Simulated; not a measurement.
# HfZrS3: one candidate of a structure search, part 3 of 3

Aim: relax a trial structure of HfZrS3 and see where it ends.

DFT PBE, scalar-relativistic, plane waves, PAW. The steps go on from the part before.

### 6 Changing settings: mixing.algorithm anderson, mixing.beta 0.5, mixing.ndim 8

input.yaml

```yaml
crystal:
  lattice:
    - [-2.2977622838, 3.3735598977, 4.0405036553]
    - [2.2977622838, -3.3735598977, 4.0405036553]
    - [2.2977622838, 3.3735598977, -4.0405036553]
  atoms:
    - { symbol: Zr, position: [0.5, 0.5, 0.0] }
    - { symbol: Hf, position: [0.0, 0.5, 0.5] }
    - { symbol: S, position: [0.8171410602, 0.8171410602, 0.0] }
    - { symbol: S, position: [0.1828589398, 0.1828589398, 0.0] }
    - { symbol: S, position: [0.5, 0.0, 0.5] }
basis:
  ecutwfc: 420
kpoints:
  mp_grid: { grid: [10, 10, 10] }
hamiltonian:
  xc: pbe
scf:
  occupations: { method: gaussian, width: 0.1 }
  mixing: { algorithm: anderson, beta: 0.5, ndim: 8 }
output:
  forces: true
  eigenvalues: true
  stress: true
```

Run with:

```bash
$ dft run input.yaml --threads 1 --pin off --max-ram 2560MiB --backend cpu --events-out ev --progress --plain --runs-dir out
```

Output, shortened:

```text
Warning: RAYON_NUM_THREADS=1 ignored (pool sized by the plan → 1); use --threads N
[...]
Pseudopotentials: kind: paw
Pseudopotential: Zr, paw, valence charge 12, recommended cutoff 420 eV (normal), Zr.paw
Pseudopotential: Hf, paw, valence charge 26, recommended cutoff 420 eV (normal), Hf.paw
Pseudopotential: S, paw, valence charge 6, recommended cutoff 420 eV (normal), S.paw
Functional definition: PBE
[...]
Crystal: 5 atoms, lattice volume = 125.282 Å³
[...]
  atom   2  Hf     0.00000000     0.00000000    -0.00000000
  atom   3  S      0.00000000     0.00000000    -0.00018738
  atom   4  S      0.00000000     0.00000000     0.00018738
  atom   5  S      0.00000000     0.00000000     0.00000000
[...]
--- Stress (GPa, compression-positive) ---
        0.017858       0.000000       0.000000
        0.000000      -0.006084       0.000000
        0.000000       0.000000       0.006888
  P = ⅓ Tr σ = 0.0062 GPa (0.062 kbar)
--- Band table (eV; the first three rows and the last of 171) ---
[...]
```

Wall time 29 s (1 thread of Intel Xeon at 2.60GHz (Ice Lake), shared host); peak memory 0.82 GiB.

| run | ending | energy change | pressure (GPa) | gap (eV) | force (eV/Å) | cycles | time |
| --- | --- | --- | --- | --- | --- | --- | --- |
| step 5 | converged | 0 | 0.0 | 0.00 | 0.00 | - | 2.5 min |
| variant | converged | 0.0 meV/atom | 0.0 | 0.00 | 0.00 | 9 | 29 s |

Same state: the changed mixing leaves the energy within 0.5 meV/atom.

### 7 Results

What follows sums up all 3 parts.

| quantity | value |
| --- | --- |
| symmetry at the end (tolerance 0.05 Å) | space group Immm (No. 71) |
| conventional cell | a = 4.596 Å, b = 6.747 Å, c = 8.081 Å, α = 90.00°, β = 90.00°, γ = 90.00° |
| volume | 25.06 Å³/atom |
| energy over the elements | -0.62 eV/atom |
| gap on the mesh | none (metal) |

What this shows: The space group Immm (No. 71) is kept, at nearly the size of the first guess. It lies below the elements, which doesn't yet make it stable: competing phases were not computed in this session. No finished test with a distortion of lower symmetry is shown, so the end may be a saddle point. Spin-orbit coupling is left out for Hf. Other magnetic orders were not searched.
